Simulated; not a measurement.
**Rb2Ru (element-swapped structure): how the settings move a relaxation**

Question: which choices in the input matter for Rb2Ru (element-swapped structure)?

Method: reference: DFT r2SCAN, plane waves, PAW, scalar-relativistic, no spin polarisation.

## Step 1: The starting structure

Symmetry: Fm-3m, No. 225, cubic system. Conventional cell: a = 7.962 Å, b = 7.962 Å, c = 7.962 Å, α = 90.00°, β = 90.00°, γ = 90.00°. Rb (site symmetry -43m) has 4 Ru at 3.45 Å as nearest neighbours. Ru (site symmetry m-3m) is surrounded by 8 Rb at 3.45 Å.

As a file:

```
Rb Ru
1.0
     0.00000    3.98081    3.98081
     3.98081    0.00000    3.98081
     3.98081    3.98081    0.00000
Rb Ru
2 1
Direct
  0.25000 0.25000 0.25000
  0.75000 0.75000 0.75000
  0.00000 0.00000 0.00000
```

## Step 2: Reference

Input file input.yaml:

```yaml
crystal:
  lattice:
    - [0.0, 3.980807, 3.980807]
    - [3.980807, 0.0, 3.980807]
    - [3.980807, 3.980807, 0.0]
  atoms:
    - { symbol: Rb, position: [0.25, 0.25, 0.25] }
    - { symbol: Rb, position: [0.75, 0.75, 0.75] }
    - { symbol: Ru, position: [0.0, 0.0, 0.0] }
  symmetry: { tolerance: 0.0003 }
kpoints:
  mp_grid: { grid: [4, 4, 4], shift: [0, 0, 0] }
magnetization:
  spin_polarized: false
scf:
  occupations: { method: gaussian, width: 0.0324 }
hamiltonian:
  pseudopotentials: { kind: paw }
  xc: r2scan
basis:
  ecutwfc: 500
output:
  forces: true
  stress: true
  eigenvalues: true
relax:
  max_steps: 40
  cell: {}
```

The run is started by

```sh
dft run input.yaml --threads 1 --pin off --max-ram 2560MiB --backend cpu --events-out ev --progress --plain --runs-dir out
```

Log (excerpt; [...] marks lines left out):

```text
Warning: RAYON_NUM_THREADS=1 ignored (pool sized by the plan → 1); use --threads N
[...]
Pseudopotentials: kind: paw
Pseudopotential: Rb, paw, valence charge 9, recommended cutoff 500 eV (meta_gga), Rb.paw
Pseudopotential: Ru, paw, valence charge 16, recommended cutoff 500 eV (meta_gga), Ru.paw
Functional definition: r2SCAN
[...]
Crystal: 3 atoms, lattice volume = 126.166 Å³
Basis set: ecut = 500 eV, 3143 PW (Γ), exchange–correlation on 180×180×180 points (64 copies of the dense FFT grid, shifted against one another)
Bands: 21, of which v1, the nominal top of the filled ones, is band 17 counted from 1 (16 counted from 0)
Symmetry: 48 space group operations
Space group: Fm-3m (ITA 225), of the structure as read, at distance tolerance 1.5e-3 Å
k-points: 8 of 64
[...]
SCF iter   1: F=—  HF=-12441.301658 eV  |F-HF|=—  |Δ(HF+E_count)|=         —  Δρ=1.57e-2  dr2=1.50e-1  dr2_τ=1.58e-2  ethr=1.77e-3  ⟨swp⟩=6.0  Hψ=834  notcnv=0
[...]
relax step   1: F+E_penalty+E_count = -12441.36348185 eV  Δ(F+E_penalty+E_count) = +0.000e0 eV  max|allowed force component| = 4.318e-17 eV/Å  Δτ_max = 0.0000 Å  P = +0.845 GPa  Ω = 126.166 Å³  (10 SCF iters, dr2 threshold 1.00e-7 eV, accepted)
[...]
SCF converged after 10 iterations
Free energy (F): -12441.407583 eV
[...]
E sigma→0 (E₀):  -12441.393959 eV
Entropy (-TS):   -0.027248 eV (-9.083 meV/atom)
Fermi energy:    4.236884 eV
[...]
--- Forces (eV/Å), atoms counted from 1 ---
  atom   1  Rb    -0.00000000    -0.00000000     0.00000000
  atom   2  Rb     0.00000000     0.00000000    -0.00000000
  atom   3  Ru    -0.00000000     0.00000000     0.00000000
[...]
--- Stress (GPa, compression-positive) ---
       -0.012157      -0.000000      -0.000000
       -0.000000      -0.012157       0.000000
       -0.000000       0.000000      -0.012157
  P = ⅓ Tr σ = -0.0122 GPa (-0.122 kbar)
--- Band table (eV; the first three rows and the last of 8) ---
  k-point 0: bands = ["-68.6317", "-37.9138", "-37.9138", "-37.9138", "-24.2939", "-24.2375", "-7.9531", "-7.9531", "-7.9531", "-7.7068", "-7.7068", "-7.7068", "2.2756", "3.9303", "3.9303", "4.2792", "4.2792", "4.2792", "6.7338", "6.7338", "6.7338"]
[...]
--- Relaxed structure (4 steps of the walk, 4 accepted, 1 SCFs on fresh bases) ---
  F+E_penalty+E_count = -12441.40758311 eV   max|allowed force component| = 7.093e-17 eV/Å   (the final SCF, on the basis selected at the relaxed cell)
  cell:  # Å, volume = 140.7136 Å³
    - [-5.095372032895591e-34, 4.128275593957431, 4.12827559395743]
    - [4.128275593957431, -7.57936589893219e-34, 4.12827559395743]
    - [4.128275593957431, 4.128275593957431, -3.630452573438107e-34]
  atoms:
    - { symbol: Rb, position: [0.24999999999999997, 0.24999999999999997, 0.25] }
    - { symbol: Rb, position: [0.7499999999999999, 0.7499999999999999, 0.7500000000000001] }
    - { symbol: Ru, position: [3.8741269094308884e-33, -4.443940389475532e-33, -3.622145712477184e-33] }
```

It took 33 s on 1 thread of Arm Neoverse V1, shared host; peak memory 0.74 GiB.

## Step 3: Changing settings: ecutwfc 600 eV

input.yaml, as its differences from that of step 2:

```diff
@@ -20,3 +20,3 @@
 basis:
-  ecutwfc: 500
+  ecutwfc: "600 eV"
 output:
```

The run is started by

```sh
dft run input.yaml --threads 1 --pin off --max-ram 2560MiB --backend cpu --events-out ev --progress --plain --runs-dir out
```

Log (excerpt; [...] marks lines left out):

```text
Warning: RAYON_NUM_THREADS=1 ignored (pool sized by the plan → 1); use --threads N
[...]
Pseudopotentials: kind: paw
Pseudopotential: Rb, paw, valence charge 9, recommended cutoff 500 eV (meta_gga), Rb.paw
Pseudopotential: Ru, paw, valence charge 16, recommended cutoff 500 eV (meta_gga), Ru.paw
Functional definition: r2SCAN
[...]
Crystal: 3 atoms, lattice volume = 126.166 Å³
Basis set: ecut = 600 eV, 4279 PW (Γ), exchange–correlation on 180×180×180 points (64 copies of the dense FFT grid, shifted against one another)
Bands: 21, of which v1, the nominal top of the filled ones, is band 17 counted from 1 (16 counted from 0)
Symmetry: 48 space group operations
Space group: Fm-3m (ITA 225), of the structure as read, at distance tolerance 1.5e-3 Å
k-points: 8 of 64
[...]
        0.000000       0.000000      -0.015572
  P = ⅓ Tr σ = -0.0156 GPa (-0.156 kbar)
--- Band table (eV; the first three rows and the last of 8) ---
  k-point 0: bands = ["-68.6347", "-37.9169", "-37.9169", "-37.9169", "-24.2973", "-24.2410", "-7.9564", "-7.9564", "-7.9564", "-7.7104", "-7.7104", "-7.7104", "2.2729", "3.9279", "3.9279", "4.2766", "4.2766", "4.2766", "6.7309", "6.7309", "6.7309"]
[...]
--- Relaxed structure (4 steps of the walk, 4 accepted, 1 SCFs on fresh bases) ---
  F+E_penalty+E_count = -12441.41101789 eV   max|allowed force component| = 4.472e-17 eV/Å   (the final SCF, on the basis selected at the relaxed cell)
  cell:  # Å, volume = 140.7694 Å³
    - [-2.289732807282455e-33, 4.1288211812668365, 4.1288211812668365]
    - [4.1288211812668365, -5.859677837829929e-33, 4.1288211812668365]
    - [4.1288211812668365, 4.1288211812668365, 4.5890194371265915e-33]
  atoms:
    - { symbol: Rb, position: [0.25, 0.25, 0.25] }
    - { symbol: Rb, position: [0.75, 0.75, 0.75] }
    - { symbol: Ru, position: [3.329511549081615e-33, -2.869897845838058e-33, -3.756199709256554e-33] }
```

It took 47 s on 1 thread of Arm Neoverse V1, shared host; peak memory 0.85 GiB.

Changing the cutoff moves the energy by -1.1 meV/atom, and the final volume goes from 140.71 to 140.77 Å³. More plane waves (600 against 500 eV) lower the energy, so the reference carries about that much basis error. Cost: 47 s against 33 s.

## Step 4: Changed: hubbard.sites [{species: Ru, l: d, u_eff: 4.0}], hubbard.double_counting fll

input.yaml, as its differences from that of step 2:

```diff
@@ -19,2 +19,3 @@
   xc: r2scan
+  hubbard: { sites: [{ species: Ru, l: d, u_eff: 4.0 }], double_counting: fll }
 basis:
```

The run is started by

```sh
dft run input.yaml --threads 1 --pin off --max-ram 2560MiB --backend cpu --events-out ev --progress --plain --runs-dir out
```

Log (excerpt; [...] marks lines left out):

```text
Warning: RAYON_NUM_THREADS=1 ignored (pool sized by the plan → 1); use --threads N
Rb: projections on atomic orbitals take those of the free atom [Ar 3d10] 4s2 4p6 5s1, of charge +0.00 (hamiltonian.pseudopotentials.projection_atoms); the dataset's partial waves leave at most 2.5e-6 of an orbital's norm unspanned inside its sphere
Ru: projections on atomic orbitals take those of the free atom [Ar 3d10] 4s2 4p6 4d7 5s1, of charge +0.00 (hamiltonian.pseudopotentials.projection_atoms); the dataset's partial waves leave at most 8.1e-6 of an orbital's norm unspanned inside its sphere
[...]
Pseudopotentials: kind: paw
Pseudopotential: Rb, paw, valence charge 9, recommended cutoff 500 eV (meta_gga), Rb.paw
Pseudopotential: Ru, paw, valence charge 16, recommended cutoff 500 eV (meta_gga), Ru.paw
Functional definition: r2SCAN
[...]
Crystal: 3 atoms, lattice volume = 126.166 Å³
[...]
        0.000000      -0.000000      -0.044776
  P = ⅓ Tr σ = -0.0448 GPa (-0.448 kbar)
--- Band table (eV; the first three rows and the last of 8) ---
  k-point 0: bands = ["-63.3637", "-32.8232", "-32.8232", "-32.8232", "-21.3390", "-21.1200", "-5.1928", "-5.1928", "-5.1928", "-4.5259", "-4.5259", "-4.5259", "5.4340", "6.2386", "6.2386", "7.3185", "7.3185", "7.3185", "9.8117", "9.8117", "9.8117"]
[...]
Occupation matrices written to <dir>
--- Relaxed structure (6 steps of the walk, 5 accepted, 1 SCFs on fresh bases) ---
  F+E_penalty+E_count = -12438.68673261 eV   max|allowed force component| = 1.320e-17 eV/Å   (the final SCF, on the basis selected at the relaxed cell)
  cell:  # Å, volume = 98.8425 Å³
    - [-7.531596247414794e-34, 3.669762292689132, 3.669762292689132]
    - [3.669762292689132, -3.582683999338711e-34, 3.669762292689132]
    - [3.669762292689132, 3.669762292689132, -1.401227309046288e-34]
  atoms:
    - { symbol: Rb, position: [0.25, 0.25, 0.25] }
    - { symbol: Rb, position: [0.75, 0.75, 0.75] }
    - { symbol: Ru, position: [2.446105272295606e-35, -2.2109228218054813e-35, -1.8879713153081106e-35] }
```

Run time: 99 s. Hardware: 1 thread of Arm Neoverse V1, shared host; peak memory 0.75 GiB.

Changing the Hubbard U moves the energy by +907.0 meV/atom, and the final volume goes from 140.71 to 98.84 Å³. The U term adds an energy of its own, so the shift says nothing about which run is better. Cost: 99 s against 33 s.

(Part 1 of 2 ends here.)
